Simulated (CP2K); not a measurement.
# HfHCl3O (SMILES Cl[Hf](Cl)(Cl)O): PBE/DZVP-MOLOPT-SR-GTH (core potential)

What is the energy change on altering one bond length of HfHCl3O at PBE/DZVP-MOLOPT-SR-GTH (core potential)? 

Program for the calculation: CP2K 2026.2.

### Step 1. The molecule

HfHCl3O: 6 atoms, total charge 0, spin state singlet. SMILES: `Cl[Hf](Cl)(Cl)O`. Geometry: relaxed at PBE0-D4/def2-TZVP.

Bond lengths: Cl1–Hf2 2.337 Å, Hf2–Cl3 2.337 Å, Hf2–Cl4 2.337 Å, Hf2–O5 1.881 Å, O5–H6 0.953 Å. Angles: Cl1–Hf2–Cl3 109.7°, Cl1–Hf2–Cl4 109.7°, Cl1–Hf2–O5 109.2°, Cl3–Hf2–Cl4 109.7°, Cl3–Hf2–O5 109.2°, Cl4–Hf2–O5 109.2°, Hf2–O5–H6 179.9°.

### Step 2. The energy at PBE/DZVP-MOLOPT-SR-GTH (core potential)

Contents of molecule.xyz:

```xyz
6

Cl     0.876760    -0.101050    -2.336560
Hf    -0.022850    -0.350510    -0.194310
Cl    -2.262380    -0.999350    -0.349730
Cl     1.185990    -1.965090     0.985740
O      0.084060     1.291990     0.717110
H      0.138420     2.124020     1.177740
```

Contents of job.inp:

```
&GLOBAL
   PROJECT_NAME job
   RUN_TYPE ENERGY
   PRINT_LEVEL MEDIUM
&END GLOBAL

&FORCE_EVAL
   METHOD QUICKSTEP
   &DFT
      BASIS_SET_FILE_NAME BASIS_MOLOPT
      POTENTIAL_FILE_NAME GTH_POTENTIALS
      &QS
         METHOD GPW
         EPS_DEFAULT 1.0E-10
      &END QS
      &MGRID
         CUTOFF 400
         REL_CUTOFF 50
         NGRIDS 4
      &END MGRID
      &POISSON
         PERIODIC NONE
         POISSON_SOLVER MULTIPOLE
      &END POISSON
      # SCF settings
      &SCF
         SCF_GUESS ATOMIC
         EPS_SCF 1.0E-06
         MAX_SCF 40
         &OT
            MINIMIZER DIIS
            PRECONDITIONER FULL_ALL
         &END OT
         &OUTER_SCF
            EPS_SCF 1.0E-06
            MAX_SCF 5
         &END OUTER_SCF
      &END SCF
      # functional
      &XC
         &XC_FUNCTIONAL PBE
         &END XC_FUNCTIONAL
      &END XC
      &PRINT
         &MOMENTS
            PERIODIC F
            REFERENCE COM
            MAX_MOMENT 1
         &END MOMENTS
         &MO_CUBES
            NLUMO 1
            NHOMO -1
            WRITE_CUBE F
         &END MO_CUBES
         &HIRSHFELD OFF
         &END HIRSHFELD
      &END PRINT
   &END DFT
   # structure
   &SUBSYS
      &CELL
         ABC 10.4 11.1 10.5
         PERIODIC NONE
      &END CELL
      &TOPOLOGY
         COORD_FILE_NAME molecule.xyz
         COORD_FILE_FORMAT XYZ
         &CENTER_COORDINATES
         &END CENTER_COORDINATES
      &END TOPOLOGY
      &KIND Cl
         BASIS_SET DZVP-MOLOPT-SR-GTH-q7
         POTENTIAL GTH-PBE-q7
      &END KIND
      &KIND Hf
         BASIS_SET DZVP-MOLOPT-SR-GTH-q12
         POTENTIAL GTH-PBE-q12
      &END KIND
      &KIND O
         BASIS_SET DZVP-MOLOPT-SR-GTH-q6
         POTENTIAL GTH-PBE-q6
      &END KIND
      &KIND H
         BASIS_SET DZVP-MOLOPT-SR-GTH-q1
         POTENTIAL GTH-PBE-q1
      &END KIND
   &END SUBSYS
&END FORCE_EVAL
```

Run with:

```
OMP_NUM_THREADS=1 cp2k.psmp -i job.inp -o job.out
```

Log:

```text
CP2K| version string:                                       CP2K version 2026.2
 CP2K| Input file name                                                   job.inp

 GLOBAL| Basis set file name                                        BASIS_MOLOPT
 GLOBAL| Potential file name                                      GTH_POTENTIALS
 GLOBAL| Coordinate file name                                       molecule.xyz
 GLOBAL| Method name                                                        CP2K
 GLOBAL| Project name                                                        job
 GLOBAL| Run type                                                         ENERGY
 GLOBAL| FFT library                                                       FFTW3
 GLOBAL| Diagonalization library                                       ScaLAPACK
 GLOBAL| Global print level                                               MEDIUM
 GLOBAL| Total number of message passing processes                             1
 GLOBAL| Number of threads for this process                                    1
 GLOBAL| CPU model name                     Intel(R) Xeon(R) Processor @ 2.70GHz

 CELL| Volume [angstrom^3]:                                          1212.120000
 CELL| Vector a [angstrom]:      10.400     0.000     0.000   |a| =    10.400000
 CELL| Vector b [angstrom]:       0.000    11.100     0.000   |b| =    11.100000
 CELL| Vector c [angstrom]:       0.000     0.000    10.500   |c| =    10.500000
 CELL| Angle (b,c), alpha [degree]:                                    90.000000
 CELL| Angle (a,c), beta  [degree]:                                    90.000000
 CELL| Angle (a,b), gamma [degree]:                                    90.000000
 CELL| Numerically orthorhombic:                                             YES
 CELL| Periodicity                                                          NONE

 GENERATE|  Preliminary Number of Bonds generated:                             0
 GENERATE|  Achieved consistency in connectivity generation.

 PW_GRID| Information for grid number                                          1
 PW_GRID| Cutoff [a.u.]                                                     25.8
 PW_GRID| spherical cutoff:                                                   NO
 PW_GRID|   Bounds   1              0      49                Points:          50
 PW_GRID|   Bounds   2              0      49                Points:          50
 PW_GRID|   Bounds   3              0      49                Points:          50
 PW_GRID| Volume element (a.u.^3)  0.6544E-01     Volume (a.u.^3)      8179.7913
 PW_GRID| Grid span                                                    HALFSPACE

 DFT| Spin restricted Kohn-Sham (RKS) calculation                            RKS
 DFT| Multiplicity                                                             1
 DFT| Number of spin states                                                    1
 DFT| Charge                                                                   0
 DFT| Self-interaction correction (SIC)                                       NO
 DFT| Cutoffs: density                                              1.000000E-10
 DFT|          gradient                                             1.000000E-10
 DFT|          tau                                                  1.000000E-10
 DFT|          cutoff_smoothing_range                               0.000000E+00
 DFT| XC density smoothing                                                  NONE
 DFT| XC derivatives                                                          PW

 FUNCTIONAL| PBE:

 QS| Method:                                                                 GPW
 QS| Density plane wave grid type                        NON-SPHERICAL FULLSPACE
 QS| Number of grid levels:                                                    4
 QS| Density cutoff [a.u.]:                                                200.0
 QS| Multi grid cutoff [a.u.]: 1) grid level                               200.0
 QS|                           2) grid level                                66.7
 QS|                           3) grid level                                22.2
 QS|                           4) grid level                                 7.4
 QS| Grid level progression factor:                                          3.0
 QS| Relative density cutoff [a.u.]:                                        25.0
 QS| Interaction thresholds: eps_pgf_orb:                                1.0E-05
 QS|                         eps_filter_matrix:                          0.0E+00
 QS|                         eps_core_charge:                            1.0E-12
 QS|                         eps_rho_gspace:                             1.0E-10
 QS|                         eps_rho_rspace:                             1.0E-10
 QS|                         eps_gvg_rspace:                             1.0E-05
 QS|                         eps_ppl:                                    1.0E-02
 QS|                         eps_ppnl:                                   1.0E-07

 ATOMIC KIND INFORMATION

  1. Atomic kind: Cl                                    Number of atoms:       3

     Orbital Basis Set                                     DZVP-MOLOPT-SR-GTH-q7

       Number of orbital shell sets:                                           1
       Number of orbital shells:                                               5
       Number of primitive Cartesian functions:                                4
[... 163 lines left out ...]
  Decoupling Energy:                                               0.0017992496
[... 3 lines left out ...]
  Decoupling Energy:                                               0.0024645349
[... 3 lines left out ...]
  Decoupling Energy:                                               0.0004263188
[... 3 lines left out ...]
  Decoupling Energy:                                               0.0006380847
[... 3 lines left out ...]
  Decoupling Energy:                                               0.0003544833
[... 3 lines left out ...]
  Decoupling Energy:                                               0.0004273110
[... 3 lines left out ...]
  Decoupling Energy:                                               0.0001980620
[... 3 lines left out ...]
  Decoupling Energy:                                               0.0001481285
[... 3 lines left out ...]
  Decoupling Energy:                                               0.0001137372
[... 3 lines left out ...]
  Decoupling Energy:                                               0.0000928975
[... 3 lines left out ...]
  Decoupling Energy:                                               0.0000602244
[... 3 lines left out ...]
  Decoupling Energy:                                               0.0000953217
[... 3 lines left out ...]
  Decoupling Energy:                                               0.0001274743
[... 3 lines left out ...]
  Decoupling Energy:                                               0.0001543245
[... 3 lines left out ...]
  Decoupling Energy:                                               0.0000748265
[... 3 lines left out ...]
  Decoupling Energy:                                               0.0000800439
[... 3 lines left out ...]
  Decoupling Energy:                                               0.0000996877
[... 3 lines left out ...]
  Decoupling Energy:                                               0.0001384866
[... 3 lines left out ...]
  Decoupling Energy:                                               0.0001187547
[... 3 lines left out ...]
  Decoupling Energy:                                               0.0001092270
[... 13 lines left out ...]
  Core Hamiltonian energy:                                     51.10914625661143
[... 1 line left out ...]
  Exchange-correlation energy:                                -18.65481940369674
[... 3 lines left out ...]
  outer SCF iter =    1 RMS gradient =   0.27E-02 energy =       -111.0051302706
[... 12 lines left out ...]
  Step     Update method      Time    Convergence         Total energy    Change
  ------------------------------------------------------------------------------
  Decoupling Energy:                                               0.0001152977
     1 OT DIIS     0.15E+00   12.0     0.01606741      -111.0077481356 -2.62E-03
  Decoupling Energy:                                               0.0001508138
     2 OT DIIS     0.15E+00    4.7     0.00697487      -111.0485537429 -4.08E-02
  Decoupling Energy:                                               0.0000963105
     3 OT DIIS     0.15E+00    4.5     0.00639943      -111.0527415443 -4.19E-03
  Decoupling Energy:                                               0.0001248473
     4 OT DIIS     0.15E+00    4.4     0.00071809      -111.0553308618 -2.59E-03
  Decoupling Energy:                                               0.0001248491
     5 OT DIIS     0.15E+00    4.4     0.00033577      -111.0553704265 -3.96E-05
  Decoupling Energy:                                               0.0001240581
     6 OT DIIS     0.15E+00    5.1     0.00013220      -111.0553783050 -7.88E-06
  Decoupling Energy:                                               0.0001255850
     7 OT DIIS     0.15E+00    4.7     0.00004590      -111.0553795331 -1.23E-06
  Decoupling Energy:                                               0.0001250801
     8 OT DIIS     0.15E+00    4.4     0.00000779      -111.0553796943 -1.61E-07
  Decoupling Energy:                                               0.0001250969
     9 OT DIIS     0.15E+00    4.4     0.00000123      -111.0553797005 -6.20E-09
  Decoupling Energy:                                               0.0001250883
    10 OT DIIS     0.15E+00    3.9     0.00000025      -111.0553797008 -2.80E-10

  *** SCF run converged in    10 steps ***

  Electronic density on regular grids:        -39.9999999986        0.0000000014
  Core density on regular grids:               39.9999999965       -0.0000000035
  Total charge density on r-space grids:       -0.0000000021
  Total charge density g-space grids:          -0.0000000021

  Overlap energy of the core charge distribution:               0.00000017203676
  Self energy of the core charge distribution:               -216.61664517182044
  Core Hamiltonian energy:                                     51.01994728560653
  Hartree energy:                                              73.19390851357140
  Exchange-correlation energy:                                -18.65259050021111

  Total energy:                                              -111.05537970081687

  outer SCF iter =    2 RMS gradient =   0.25E-06 energy =       -111.0553797008
  outer SCF loop converged in   2 iterations or   50 steps

 !-----------------------------------------------------------------------------!
                     Mulliken Population Analysis

 #  Atom  Element  Kind  Atomic population                           Net charge
       1     Cl       1          7.289174                             -0.289174
       2     Hf       2         10.825083                              1.174917
       3     Cl       1          7.287406                             -0.287406
       4     Cl       1          7.291536                             -0.291536
       5     O        3          6.473051                             -0.473051
       6     H        4          0.833751                              0.166249
 # Total charge                             40.000000                  0.000000

 !-----------------------------------------------------------------------------!

 ELECTRIC/MAGNETIC MOMENTS
  Reference Point [Bohr]             10.78306976      9.40858055     10.50068923
  Charges
    Electronic=    -40.00000000    Core=    40.00000000    Total=     0.00000000
  Dipoles are based on the traditional operator.
  Dipole moment [Debye]
    X=  0.1302415E+00 Y=  0.2350988E+01 Z=  0.1282341E+01  Total=      2.6811389

  Eigenvalues of the occupied subspace spin            1
 ---------------------------------------------
      -2.45408134     -1.37787390     -1.37052094     -1.37045561
      -0.92695642     -0.75083040     -0.74401215     -0.74357309
      -0.50234469     -0.36021599     -0.35197399     -0.35174186
      -0.33786940     -0.33767114     -0.31556088     -0.31529844
      -0.31171058     -0.29477469     -0.29443145     -0.29075657
 Fermi Energy [eV] :   -7.911889

  Using OT eigensolver for additional unoccupied orbitals spin            1
  Lowest Eigenvalues of the unoccupied subspace spin            1
 -----------------------------------------------------
 WARNING : did not converge in ot_eigensolver
 number of iterations          299  exceeded maximum
 current gradient / target gradient   3.6010586731055535E-005  /    1.0000000000000001E-005
      -0.09310088

 HOMO - LUMO gap [eV] :    5.378485

 ENERGY| Total FORCE_EVAL ( QS ) energy [hartree]           -111.055379700816871

 MEMORY| Estimated peak process memory [MiB]                                 916

 -------------------------------------------------------------------------------
 ----                             MULTIGRID INFO                            ----
 -------------------------------------------------------------------------------
 count for grid        1:          25369          cutoff [a.u.]          200.00
 count for grid        2:          12852          cutoff [a.u.]           66.67
 count for grid        3:           7057          cutoff [a.u.]           22.22
 count for grid        4:           2210          cutoff [a.u.]            7.41
 total gridlevel count  :          47488

 -------------------------------------------------------------------------------
 -                                                                             -
 -                                T I M I N G                                  -
 -                                                                             -
 -------------------------------------------------------------------------------
 SUBROUTINE                       CALLS  ASD         SELF TIME        TOTAL TIME
                                MAXIMUM       AVERAGE  MAXIMUM  AVERAGE  MAXIMUM
 CP2K                                 1  1.0    0.078    0.078  293.137  293.137
 qs_energies                          1  2.0    0.000    0.000  291.547  291.547
 scf_env_do_scf                       1  3.0    0.001    0.001  287.770  287.770
 scf_env_do_scf_inner_loop           50  4.0    0.011    0.011  279.508  279.508
 qs_ks_update_qs_env                 52  5.0    0.002    0.002  242.916  242.916
 rebuild_ks_matrix                   50  6.0    0.000    0.000  242.901  242.901
 qs_ks_build_kohn_sham_matrix        50  7.0    0.032    0.032  242.901  242.901
 qs_vxc_create                       50  8.0    0.005    0.005  183.456  183.456
 xc_vxc_pw_create                    50  9.0    2.285    2.285  183.452  183.452
 fft_wrap_pw1pw2                    856 10.3    0.053    0.053  174.716  174.716
 fft_wrap_pw1pw2_200                553 11.8   14.538   14.538  168.915  168.915
 xc_pw_derive                       300 11.0    0.021    0.021  110.850  110.850
 xc_rho_set_and_dset_create          50 10.0    2.329    2.329   98.994   98.994
 xc_pw_divergence                    50 10.0    0.014    0.014   80.450   80.450
 fft3d_s                            857 12.3   66.227   66.227   66.265   66.265
 -------------------------------------------------------------------------------

 -------------------------------------------------------------------------------
```

Wall time 4.9 min (1 thread of Intel Xeon at 2.70GHz, shared host); peak memory 0.92 GiB.

(Continued in part 2 of 2.)
